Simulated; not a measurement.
# Ca3Cr: a trial structure relaxed, part 2 of 3

Where does Ca3Cr go from the start given, Cu3Au (L1_2) type (Pm-3m, No. 221)?

DFT PBE, scalar-relativistic, plane waves, PAW.

## (4) Full relaxation

input.yaml

```yaml
crystal:
  lattice:
    - [5.1283182537, 0.0, 0.0]
    - [0.0, 5.1283182537, 0.0]
    - [0.0, 0.0, 5.1283182537]
  atoms:
    - { symbol: Ca, position: [0.0, 0.5, 0.5] }
    - { symbol: Ca, position: [0.5, 0.0, 0.5] }
    - { symbol: Ca, position: [0.5, 0.5, 0.0] }
    - { symbol: Cr, position: [0.0, 0.0, 0.0], spin: 4.87 }
basis:
  ecutwfc: 420
kpoints:
  mp_grid: { grid: [10, 10, 10] }
hamiltonian:
  xc: pbe
scf:
  occupations: { method: gaussian, width: 0.1 }
output:
  forces: true
  stress: true
  eigenvalues: true
  populations: true
magnetization:
  spin_polarized: true
relax:
  adjacent_minimum: "off"
  f_tol: 0.01
  max_steps: 80
  cell: { stress_tol: 0.05 }
```

Command:

```
$ dft run input.yaml --threads 1 --pin off --max-ram 2560MiB --backend cpu --events-out ev --progress --plain --runs-dir out
```

Standard output:

```text
Warning: RAYON_NUM_THREADS=1 ignored (pool sized by the plan → 1); use --threads N
Engine: dft, x86_64-unknown-linux-gnu
Pseudopotentials: kind: paw
Pseudopotential: Ca, paw, valence charge 10, recommended cutoff 420 eV (normal), Ca.paw
Pseudopotential: Cr, paw, valence charge 14, recommended cutoff 420 eV (normal), Cr.paw
Functional definition: PBE
  parameter kappa = 0.804
  parameter beta = 0.06672455060314922
  exchange = pbe_x(kappa = kappa, mu = beta*pi^2/3)
  correlation = pbe_c(beta = beta)
Crystal: 4 atoms, lattice volume = 134.873 Å³
Basis set: ecut = 420 eV, 2601 PW (Γ), exchange–correlation on 72×72×72 points (8 copies of the dense FFT grid, shifted against one another)
Bands: 30, of which v1, the nominal top of the filled ones, is band 22 counted from 1 (21 counted from 0)
Symmetry: 48 space group operations
Space group: Pm-3m (ITA 221), of the structure as read, at distance tolerance 5.1e-5 Å
Magnetic group: BNS 221.92 (UNI 1594), of the structure as read, at distance tolerance 5.1e-5 Å
k-points: 56 of 1000
Non-local potential: Ca, projectors of the file, l = 0: 3, l = 1: 2, l = 2: 2
Non-local potential: Cr, projectors of the file, l = 0: 3, l = 1: 2, l = 2: 3, l = 3: 1
PAW form: soft (Blöchl's): semilocal exchange-correlation on the pseudo side does not see the compensation charge
PAW one-centre angular grid: Ca, 110 points (default); XC on 64 Gauss nodes
PAW one-centre angular grid: Cr, 590 points (default); XC on 64 Gauss nodes
Initial density: superposition of atomic densities (chi_scale 0.1, normalization cell, long waves kept (reshape's long-wave potential 0.00 eV rms))
Starting moments: Σ|m| = 4.87 μB on 1 of 4 sites
Initial wavefunctions: pseudopotential atomic-orbital guess
Functional: x = pbe(κ = 0.804, μ = 0.2195149727645171), c = pbe(β = 0.06672455060314922)
SCF iter   1: F=—  HF=-8819.590073 eV  |F-HF|=—  |Δ(HF+E_count)|=         —  Δρ=1.13e-1 (↑1.13e-1 ↓1.20e-2)  dr2=3.57e1  dr2_m=3.32e0  M=4.785 μB ∫|m|=4.785 μB  β_m=0.30  ethr=3.10e-3  ⟨swp⟩=9.5  Hψ=18163  notcnv=0
Mixer restart at iter 1: flushing history
preconditioner: auto → Kerker (q_TF=auto, 2.264 Å⁻¹)  [metal: Δε(μ)=0.013 eV  Ē_g=3.010 eV  σ=0.100 eV  W_gap=0.07  n_scr=26 (ndim 8)  ℏωp=11.1 eV  f_vac=0.000  D(μ)=3.42/eV (n_scr^D=26)]
spin=Collinear: Kerker preconditioning applied to the charge; magnetization (m = ρ↑ − ρ↓) channel mixes plain (no charge-response kernel on spin).
SCF iter   2: F=—  HF=-8826.937953 eV  |F-HF|=—  |Δ(HF+E_count)|=    7.35e0  Δρ=1.87e-2 (↑1.87e-2 ↓1.07e-2)  dr2=1.01e0  dr2_m=1.18e-1  M=4.926 μB ∫|m|=4.927 μB  β_m=0.29  ethr=3.10e-3  ⟨swp⟩=4.5  Hψ=9927  notcnv=0  defer=220
SCF iter   3: F=—  HF=-8826.711648 eV  |F-HF|=—  |Δ(HF+E_count)|=   2.26e-1  Δρ=1.14e-2 (↑1.14e-2 ↓8.06e-3)  dr2=6.04e-1  dr2_m=4.69e-2  M=4.931 μB ∫|m|=4.932 μB  β_m=0.55  ethr=2.30e-3  ⟨swp⟩=2.3  Hψ=5013  notcnv=0  defer=201
SCF iter   4: F=—  HF=-8826.598496 eV  |F-HF|=—  |Δ(HF+E_count)|=   1.13e-1  Δρ=5.06e-3 (↑5.06e-3 ↓1.51e-3)  dr2=2.88e-2  dr2_m=8.79e-3  M=4.959 μB ∫|m|=4.978 μB  β_m=0.77  ethr=1.37e-3  ⟨swp⟩=3.9  Hψ=7299  notcnv=0  defer=199
SCF iter   5: F=—  HF=-8826.644141 eV  |F-HF|=—  |Δ(HF+E_count)|=         —  Δρ=3.63e-3 (↑3.63e-3 ↓3.44e-4)  dr2=3.02e-2  dr2_m=4.05e-3  M=4.961 μB ∫|m|=4.997 μB  β_m=0.77  ethr=6.54e-5  ⟨swp⟩=2.6  Hψ=5436  notcnv=0  defer=193
Mixer restart at iter 5: flushing history
SCF iter   6: F=—  HF=-8826.650308 eV  |F-HF|=—  |Δ(HF+E_count)|=   6.17e-3  Δρ=3.08e-3 (↑3.08e-3 ↓5.54e-4)  dr2=1.04e-2  dr2_m=2.46e-3  M=4.917 μB ∫|m|=4.966 μB  β_m=0.61  ethr=6.54e-5  ⟨swp⟩=2.8  Hψ=6635  notcnv=0  defer=193
SCF iter   7: F=—  HF=-8826.648612 eV  |F-HF|=—  |Δ(HF+E_count)|=   1.70e-3  Δρ=6.28e-4 (↑6.28e-4 ↓1.81e-4)  dr2=1.72e-3  dr2_m=1.11e-4  M=4.927 μB ∫|m|=4.977 μB  β_m=0.66  ethr=2.36e-5  ⟨swp⟩=2.5  Hψ=6673  notcnv=0  defer=193
SCF iter   8: F=—  HF=-8826.648616 eV  |F-HF|=—  |Δ(HF+E_count)|=   4.55e-6  Δρ=3.57e-4 (↑3.57e-4 ↓1.20e-4)  dr2=1.47e-4  dr2_m=4.18e-5  M=4.908 μB ∫|m|=4.965 μB  β_m=0.83  ethr=3.91e-6  ⟨swp⟩=2.1  Hψ=4373  notcnv=0  defer=193
SCF iter   9: F=—  HF=-8826.648713 eV  |F-HF|=—  |Δ(HF+E_count)|=   9.66e-5  Δρ=6.39e-5 (↑5.30e-5 ↓6.39e-5)  dr2=1.44e-5  dr2_m=2.76e-6  M=4.898 μB ∫|m|=4.958 μB  β_m=0.92  ethr=3.34e-7  ⟨swp⟩=2.0  Hψ=5620  notcnv=0  defer=193
SCF iter  10: F=—  HF=-8826.648741 eV  |F-HF|=—  |Δ(HF+E_count)|=   2.75e-5  Δρ=4.82e-5 (↑4.82e-5 ↓3.36e-5)  dr2=7.68e-6  dr2_m=1.36e-6  M=4.888 μB ∫|m|=4.952 μB  β_m=0.96  ethr=3.27e-8  ⟨swp⟩=2.5  Hψ=4936  notcnv=0  defer=193
SCF iter  11: F=—  HF=-8826.648756 eV  |F-HF|=—  |Δ(HF+E_count)|=   1.50e-5  Δρ=2.88e-5 (↑2.88e-5 ↓1.51e-5)  dr2=1.35e-6  dr2_m=4.44e-7  M=4.879 μB ∫|m|=4.945 μB  β_m=0.98  ethr=1.74e-8  ⟨swp⟩=2.5  Hψ=4347  notcnv=0  defer=193
SCF iter  12: F=—  HF=-8826.648760 eV  |F-HF|=—  |Δ(HF+E_count)|=   4.41e-6  Δρ=8.50e-6 (↑8.50e-6 ↓5.52e-6)  dr2=1.09e-7  dr2_m=5.41e-8  M=4.874 μB ∫|m|=4.941 μB  β_m=0.99  ethr=3.07e-9  ⟨swp⟩=2.8  Hψ=5402  notcnv=0  defer=193
iter 13 did not close the SCF: its close was put off until two iterations running show no level that it waits for move by more than its bar (scf_convergence_deferred on its scf_iter line)
SCF iter  13: F=-8826.648761 eV  HF=-8826.648761 eV  |F-HF|=1.97e-8  |Δ(HF+E_count)|=   8.26e-7  Δρ=4.64e-6 (↑4.64e-6 ↓1.65e-6)  dr2=4.61e-8  dr2_m=8.59e-9  M=4.871 μB ∫|m|=4.939 μB  β_m=0.99  ethr=2.27e-10  ⟨swp⟩=8.7  Hψ=18735  notcnv=0
iter 14 did not close the SCF: its close was put off until two iterations running show no level that it waits for move by more than its bar (scf_convergence_deferred on its scf_iter line)
SCF iter  14: F=-8826.648761 eV  HF=-8826.648761 eV  |F-HF|=5.35e-10  |Δ(HF+E_count)|=   7.21e-8  Δρ=7.20e-7 (↑7.20e-7 ↓3.71e-7)  dr2=1.56e-9  dr2_m=2.22e-10  M=4.870 μB ∫|m|=4.939 μB  β_m=1.00  ethr=1.05e-10  ⟨swp⟩=2.0  Hψ=10984  notcnv=0
SCF iter  15: F=-8826.648761 eV  HF=-8826.648761 eV  |F-HF|=2.18e-11  |Δ(HF+E_count)|=   3.00e-9  Δρ=9.68e-8 (↑9.68e-8 ↓5.94e-8)  dr2=4.60e-11  dr2_m=2.68e-12  M=4.870 μB ∫|m|=4.939 μB  ethr=3.55e-12  ⟨swp⟩=1.1  Hψ=9099  notcnv=0
SCF 1 converged in 15 iterations: F = -8826.648761 eV  dr2 = 4.60e-11
relax step   1: F+E_penalty+E_count = -8826.64876086 eV  Δ(F+E_penalty+E_count) = +0.000e0 eV  max|allowed force component| = 3.267e-29 eV/Å  Δτ_max = 0.0000 Å  P = +0.023 GPa  Ω = 134.873 Å³  (15 SCF iters, dr2 threshold 1.00e-7 eV, accepted)
Initial density: handed on by an earlier stage of this run
Starting moments: Σ|m| = 4.87 μB on 1 of 4 sites; this step starts from the density that it was given
Initial wavefunctions: pseudopotential atomic-orbital guess (no wavefunctions were taken with the density)
iter 1 solved again at ethr=7.11e-7 eV; its pass at ethr=3.10e-3 eV (dr2=3.13e-4 eV) is discarded
SCF iter   1: F=—  HF=-8826.648759 eV  |F-HF|=—  |Δ(HF+E_count)|=         —  Δρ=3.87e-7 (↑3.87e-7 ↓3.23e-7)  dr2=3.55e-10  dr2_m=5.52e-11  M=4.870 μB ∫|m|=4.939 μB  β_m=0.65  ethr=7.11e-7  ⟨swp⟩=3.0  Hψ=24839  notcnv=0
eigensolver tolerance schedule: the retry pair's looser diagonalisation over-reported the residual by 882326.49 of it (diagonalisation noise at an unbounded share of the residual, at the tolerance the schedule requests for it); recorded, not acted on — ethr = c·dr2/N_el stays at c = 1.0e-1
preconditioner: auto → none  [metal: Δε(μ)=0.008 eV  Ē_g=2.889 eV  σ=0.100 eV  W_gap=0.04  n_scr=6 (ndim 8)  ℏωp=11.1 eV  f_vac=0.000  D(μ)=4.67/eV (n_scr^D=32)]
SCF iter   2: F=—  HF=-8826.648761 eV  |F-HF|=—  |Δ(HF+E_count)|=   2.08e-6  Δρ=4.45e-7 (↑4.45e-7 ↓3.05e-7)  dr2=4.52e-10  dr2_m=4.03e-11  M=4.870 μB ∫|m|=4.939 μB  β_m=0.30  ethr=1.00e-12  ⟨swp⟩=4.0  Hψ=9300  notcnv=0
SCF iter   3: F=—  HF=-8826.648761 eV  |F-HF|=—  |Δ(HF+E_count)|=  1.78e-10  Δρ=1.88e-7 (↑1.88e-7 ↓1.50e-7)  dr2=9.12e-11  dr2_m=7.26e-12  M=4.870 μB ∫|m|=4.939 μB  β_m=0.41  ethr=1.00e-12  ⟨swp⟩=2.9  Hψ=5854  notcnv=0
SCF iter   4: F=-8826.648761 eV  HF=-8826.648761 eV  |F-HF|=1.64e-11  |Δ(HF+E_count)|=  2.36e-11  Δρ=8.91e-8 (↑8.91e-8 ↓7.29e-8)  dr2=3.33e-11  dr2_m=2.18e-12  M=4.870 μB ∫|m|=4.939 μB  ethr=1.00e-12  ⟨swp⟩=3.7  Hψ=10988  notcnv=0
SCF 2 converged in 4 iterations: F = -8826.648761 eV  dr2 = 3.33e-11
relax step   2: F+E_penalty+E_count = -8826.64876086 eV  Δ(F+E_penalty+E_count) = -2.183e-11 eV  max|allowed force component| = 2.485e-29 eV/Å  Δτ_max = 0.0000 Å  P = +0.023 GPa  Ω = 134.873 Å³  stress off target by 2.28e-2 GPa  SCF on the basis re-selected at this cell (its energy is not comparable with the rows above)  (4 SCF iters)
basis re-selected at this cell: Δ(F+E_penalty+E_count) = -2.183e-11 eV, ΔP = -0.000 GPa vs the last step (what re-selecting the basis moved, of the pressure what is left beyond the Pulay correction that the steps carried, after the strain that the cell walked since its last selection, with what the two solves' SCF thresholds leave and, on support functions, any second-order correction that the steps lacked; it is no measure of the basis error at this ecutwfc). This SCF's stress stands 2.28e-2 GPa from its target on what of the cell is left free (relax.cell.stress_tol is 5.00e-2 GPa) and its largest allowed force component is 2.48e-29 eV/Å (relax.f_tol is 1.00e-2 eV/Å): within both
SCF converged after 4 iterations
Magnetization: 4.8701 μB (24.4351 up, 19.5649 down)
Absolute magnetization: 4.9415 μB (∫|ρ↑−ρ↓|, with the PAW one-centre terms)
Spin contamination: 0.2036 ħ² per cell (⟨S²⟩ above its minimum at these occupations)
Per-site moments (μB) at R_I (Å): [(0.023986400326126544, 1.4958358029755348), (0.023986400326126426, 1.4958358029755348), (0.023986400326126974, 1.4958358029755348), (4.400783092835221, 1.4958358029755348)]
Free energy (F): -8826.648761 eV
Harris-Foulkes:  -8826.648761 eV  (|F-HF|=1.64e-11)
Internal energy: -8826.625414 eV  (E = F + TS)
E sigma→0 (E₀):  -8826.637087 eV
Entropy (-TS):   -0.023347 eV (-5.837 meV/atom)
Fermi energy:    6.260899 eV
--- Per-component energies (eV) ---
  E_band       = -792.930111
  E_kinetic    = 1169.274158
  E_local      = -4484.026412  (includes V_loc(G=0)·N_el)
  E_nonlocal   = 278.298872
  E_hartree    = 1684.498559
  E_xc         = -545.037412
  E_vxc        = -683.110171  (∫ρ·V_xc dr)
  E_paw        = -3776.213443  (= ΣΔE_a)
  E_vpaw       = -442.364403  (= ΣTr[D̂ρ^β])
  E_aug_tail   = 0.000362  (compensation charges beyond the density's cutoff)
  E_ewald      = -3153.420097
  E_smearing   = -0.023347  (= −TS)
  E_closure    = 0.000000  (closes the sum)
  Σ components = -8826.648761   (vs F -8826.648761, Δ=0.00e0)
--- Forces (eV/Å), atoms counted from 1 ---
  atom   1  Ca     0.00000000     0.00000000    -0.00000000
  atom   2  Ca     0.00000000    -0.00000000     0.00000000
  atom   3  Ca    -0.00000000     0.00000000     0.00000000
  atom   4  Cr     0.00000000     0.00000000     0.00000000
  max |Σ_I F_I| component: 3.52e-29 eV/Å
--- Stress (GPa, compression-positive) ---
        0.022844       0.000000       0.000000
        0.000000       0.022844       0.000000
        0.000000       0.000000       0.022844
  P = ⅓ Tr σ = 0.0228 GPa (0.228 kbar)
--- Band table (eV; the first three rows and the last of 112) ---
  k-point 0 ↑: bands = ["-66.3207", "-37.6998", "-37.6998", "-37.6998", "-35.4142", "-35.3775", "-35.3775", "-16.5067", "-16.5067", "-16.5067", "-16.3727", "-16.3727", "-16.3727", "-16.3110", "-16.3110", "-16.3110", "1.5682", "4.5614", "4.5614", "4.8925", "4.8925", "4.8925", "5.1521", "7.3483", "7.3483", "7.3483", "7.4556", "7.4556", "7.5969", "7.5969"]
  k-point 1 ↑: bands = ["-66.3207", "-37.6998", "-37.6998", "-37.6998", "-35.4134", "-35.3783", "-35.3775", "-16.5040", "-16.5040", "-16.5024", "-16.3736", "-16.3736", "-16.3731", "-16.3162", "-16.3129", "-16.3129", "1.6334", "4.5628", "4.5806", "4.8976", "4.8976", "4.8994", "5.1456", "6.8483", "7.2399", "7.2399", "7.4956", "7.6021", "7.6899", "7.6899"]
  k-point 2 ↑: bands = ["-66.3207", "-37.6998", "-37.6998", "-37.6998", "-35.4111", "-35.3806", "-35.3775", "-16.4963", "-16.4963", "-16.4897", "-16.3764", "-16.3764", "-16.3739", "-16.3314", "-16.3180", "-16.3180", "1.8262", "4.5059", "4.6312", "4.9114", "4.9114", "4.9178", "5.1211", "6.3807", "7.0644", "7.0644", "7.6164", "7.6165", "7.8309", "7.8309"]
  k-point 55 ↓: bands = ["-62.3446", "-35.3805", "-35.3805", "-35.3805", "-33.7720", "-33.7720", "-33.7720", "-16.5808", "-16.4740", "-16.4740", "-16.4740", "-16.3202", "-16.3202", "-16.3020", "-16.3020", "-16.3020", "5.0169", "5.4899", "5.4899", "5.4899", "6.4466", "6.4466", "6.4466", "6.4567", "8.3948", "8.3948", "8.5088", "8.5088", "8.5088", "8.7452"]
--- Relaxed structure (1 steps of the walk, 1 accepted, 1 SCFs on fresh bases) ---
  F+E_penalty+E_count = -8826.64876086 eV   max|allowed force component| = 2.485e-29 eV/Å   (the final SCF, on the basis selected at the relaxed cell)
  cell:  # Å, volume = 134.8730 Å³
    - [5.1283182537, 0.0, 0.0]
    - [0.0, 5.1283182537, 0.0]
    - [0.0, 0.0, 5.1283182537]
  atoms:
    - { symbol: Ca, position: [0.0, 0.5, 0.5] }
    - { symbol: Ca, position: [0.5, 0.0, 0.5] }
    - { symbol: Ca, position: [0.5, 0.5, 0.0] }
    - { symbol: Cr, position: [0.0, 0.0, 0.0] }
--- Löwdin populations: 4 sites ---
  site symbol       q [e]    m [muB]
     0     Ca      9.2989    -0.0501
     1     Ca      9.2989    -0.0501
     2     Ca      9.2989    -0.0501
     3     Cr     14.5357     4.7136
  spilling = 0.035623 (of n_electrons = 44.000000)
```

Wall time 2.2 min (1 thread of Intel Xeon Platinum 8259CL at 2.50GHz (Skylake/Cascade Lake), shared host); peak memory 0.67 GiB.

The steps of the relaxation:

| step | energy from step 1 (eV/cell) | largest force component (eV/Å) | pressure (GPa) | volume (Å³) |
| --- | --- | --- | --- | --- |
| 1 | 0.0000 | 0.0000 | 0.02 | 134.87 |
| 2 | 0.0000 | 0.0000 | 0.02 | 134.87 |

Step 1 is the start. Step 2 repeats the geometry before it on a plane-wave basis chosen anew for that cell, so its energy need not be comparable with the rows above.

|  | before | after | change |
| --- | --- | --- | --- |
| a (Å) | 5.128 | 5.128 | 0.0 % |
| b (Å) | 5.128 | 5.128 | 0.0 % |
| c (Å) | 5.128 | 5.128 | 0.0 % |
| volume (Å³/atom) | 33.72 | 33.72 | 0.0 % |
| shortest distance (Å) | 3.626 | 3.626 | 0.0 % |
| space group (0.01 Å) | Pm-3m | Pm-3m | same |

Forces and stress were held to the start's 48 operations: a distortion of lower symmetry was not tested.

By site:

```tsv
atom	moment in the atom's sphere (μB)	Löwdin electrons
Ca1	0.02	9.30
Ca2	0.02	9.30
Ca3	0.02	9.30
Cr4	4.40	14.54
```

The Löwdin counts miss 1.57 of the 44 electrons, which the atomic orbitals do not span, so they are no charges.

## (5) A further run, with the input changed

input.yaml, as its differences from that of step 4:

```diff
@@ -11,3 +11,3 @@
 basis:
-  ecutwfc: 420
+  ecutwfc: 30
 kpoints:
@@ -18,13 +18,8 @@
   occupations: { method: gaussian, width: 0.1 }
+  max_iter: 50
 output:
   forces: true
+  eigenvalues: true
   stress: true
-  eigenvalues: true
-  populations: true
 magnetization:
   spin_polarized: true
-relax:
-  adjacent_minimum: "off"
-  f_tol: 0.01
-  max_steps: 80
-  cell: { stress_tol: 0.05 }
```

Command:

```
$ dft run input.yaml --threads 1 --pin off --max-ram 2560MiB --backend cpu --events-out ev --progress --plain --runs-dir out
```

Standard output (excerpt; [...] marks lines left out):

```text
Warning: basis.ecutwfc = 30 eV is below the records' recommended 420 eV, and the density's cutoff is lower with it unless basis.ecutrho_ratio is high enough to keep the records' density cutoff: compare with a run at a higher cutoff
Warning: RAYON_NUM_THREADS=1 ignored (pool sized by the plan → 1); use --threads N
[...]
Pseudopotentials: kind: paw
Pseudopotential: Ca, paw, valence charge 10, recommended cutoff 420 eV (normal), Ca.paw
Pseudopotential: Cr, paw, valence charge 14, recommended cutoff 420 eV (normal), Cr.paw
Functional definition: PBE
[...]
Crystal: 4 atoms, lattice volume = 134.873 Å³
[...]
WARN: the starting moments were not kept: the SCF closed with an absolute magnetisation of 5.5e-6 μB, where they sum to 4.87 μB in size (1 site). That is at most 0.1 of that sum. Measured as dr2_m measures the in/out step, that magnetisation stands 8.4e-13 eV from none, at or under the [...]
Free energy (F): -6848.983934 eV
[...]
E sigma→0 (E₀):  -6848.978652 eV
Entropy (-TS):   -0.010563 eV (-2.641 meV/atom)
Fermi energy:    14.601794 eV
[...]
--- Forces (eV/Å), atoms counted from 1 ---
  atom   1  Ca     0.00000000     0.00000000     0.00000000
  atom   2  Ca    -0.00000000    -0.00000000     0.00000000
  atom   3  Ca     0.00000000    -0.00000000    -0.00000000
  atom   4  Cr    -0.00000000     0.00000000    -0.00000000
[...]
--- Stress (GPa, compression-positive) ---
    -1127.806355       0.000000      -0.000000
        0.000000   -1127.806355       0.000000
        0.000000       0.000000   -1127.806355
  P = ⅓ Tr σ = -1127.8064 GPa (-11278.064 kbar)
--- Band table (eV; the first three rows and the last of 112) ---
[...]
```

It took 9.6 s on 1 thread of Intel Xeon Platinum 8259CL at 2.50GHz (Skylake/Cascade Lake), shared host; peak memory 0.33 GiB.

## (6) A look at that input

The program finished normally, with warnings (cutoff below recommended, seeded moment not kept). It gives a pressure of -1128 GPa, far from the sound run.

The suspect setting: basis.ecutwfc is 30. The basis cutoff is far too low: the plane waves can't represent the orbitals near the cores. The potentials' recommended cutoff is 420 eV.

To undo it: set basis.ecutwfc to 420.

```tsv
run	ending	energy change	pressure (GPa)	gap (eV)	abs. moment (μB)	force (eV/Å)	cycles	time
step 4	converged	0	0.0	0.00	4.94	0.00	-	2.2 min
altered	converged	+494.42 eV/atom	-1127.8	0.00	0.00	0.00	20	9.6 s
```

Changing the cutoff moves the energy by +494.42 eV/atom, and the pressure goes from 0.0 to -1127.8 GPa and the absolute moment goes from 4.94 to 0.00 μB. The lower cutoff gives the higher energy: the smaller basis describes the state less well. The log warns that the cutoff is under what these potentials recommend, so the shift is basis error.

(Part 2 of 3 ends here.)
